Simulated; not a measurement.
Below is the output of a Python script on the program, Python API that makes a ladder of methods at one geometry of CH3BF2Se, SMILES C[Se]B(F)F. Write a script that gives it. Level of theory (for the species named): r2SCAN, def2-SVP basis, multiplicity 1. The script varies functional: r2scan, lc_wpbe, blyp, b3lyp, lda, hse06.

```xyz
8

C    -0.8825   -0.2891    0.8474
Se   -0.9290    0.6011   -0.9178
B     1.0289    0.3389   -1.1291
F     1.6453   -0.8642   -1.7159
F     1.9788    1.3393   -0.6536
H    -1.9663   -0.2324    1.2327
H    -0.2503    0.3231    1.5360
H    -0.5327   -1.2737    0.7444
```

Output of `python ch3bf2se.py`:
```text
functional    E (Ha)        dipole (D)   HOMO (eV)  LUMO (eV)
r2scan       -2665.469931     2.274      -6.069     -2.353
lc_wpbe      -2665.117899     2.212      -9.711      0.723
blyp         -2665.587347     2.132      -5.496     -2.405
b3lyp        -2665.638507     2.282      -6.703     -1.867
lda          -2660.253678     2.221      -5.832     -2.853
hse06        -2665.034693     2.324      -6.612     -2.088
```

One script that gives this output:

`ch3bf2se.py`:
```python
from pathlib import Path
import warnings

import dft as az
import numpy as np

warnings.simplefilter("ignore", az.DeckWarning)

ch3bf2se = (
    az.Crystal.molecule()
    .atom("C", (-0.8825, -0.2891, 0.8474))
    .atom("Se", (-0.929, 0.6011, -0.9178))
    .atom("B", (1.0289, 0.3389, -1.1291))
    .atom("F", (1.6453, -0.8642, -1.7159))
    .atom("F", (1.9788, 1.3393, -0.6536))
    .atom("H", (-1.9663, -0.2324, 1.2327))
    .atom("H", (-0.2503, 0.3231, 1.536))
    .atom("H", (-0.5327, -1.2737, 0.7444))
)

model = ch3bf2se.calculation().basis(gaussian="def2-SVP").accuracy("high")

print("functional    E (Ha)        dipole (D)   HOMO (eV)  LUMO (eV)")
for name in ["r2scan", "lc_wpbe", "blyp", "b3lyp", "lda", "hse06"]:
    r = model.functional(name).forces().orbitals().run(threads=1, pin="off", runs_dir="runs").report
    lines = Path(r["orbitals_path"]).read_text().splitlines()
    field_of = lambda key: [line.split("=")[1].strip() for line in lines if line.startswith(key)]
    orbitals = [(27.211386 * float(e), s, float(n)) for e, s, n in zip(field_of("Ene="), field_of("Spin="), field_of("Occup="))]
    homo = max(e for e, _, n in orbitals if n > 0.5)
    lumo = min(e for e, _, n in orbitals if n < 0.5)
    dipole = 4.803205 * np.linalg.norm(r["charge_distribution"]["dipole_moment_e_ang"])
    print(f"{name:10s} {r['free_energy_ev'] / 27.211386246:14.6f} {dipole:9.3f} {homo:11.3f} {lumo:10.3f}")
```

What to keep in mind:
- These settings explore the input space; basis and method may be short of convergence.
- The geometry is a force-field or estimated start, not a minimum of this method, and the basis set is short of its limit. A lower total doesn't mark the better method: functionals have no common bound, and MP2 and coupled cluster aren't variational.
- b3lyp holds the VWN-RPA fit, as in Gaussian; the form of ORCA and Turbomole is b3lyp5.
- Levels such as HOMO and LUMO are orbital energies: with these approximate functionals they aren't the ionisation energy and electron affinity, and their gap isn't the fundamental gap.
- hse06 follows the composition of plane-wave codes, whose totals differ by tens of mHa, up to about 0.1 Ha, from the form usual in Gaussian-basis programs (wpbeh).
- It ran for 86 s on 1 thread of Arm Neoverse V1, on a shared host, peak memory 0.54 GiB.
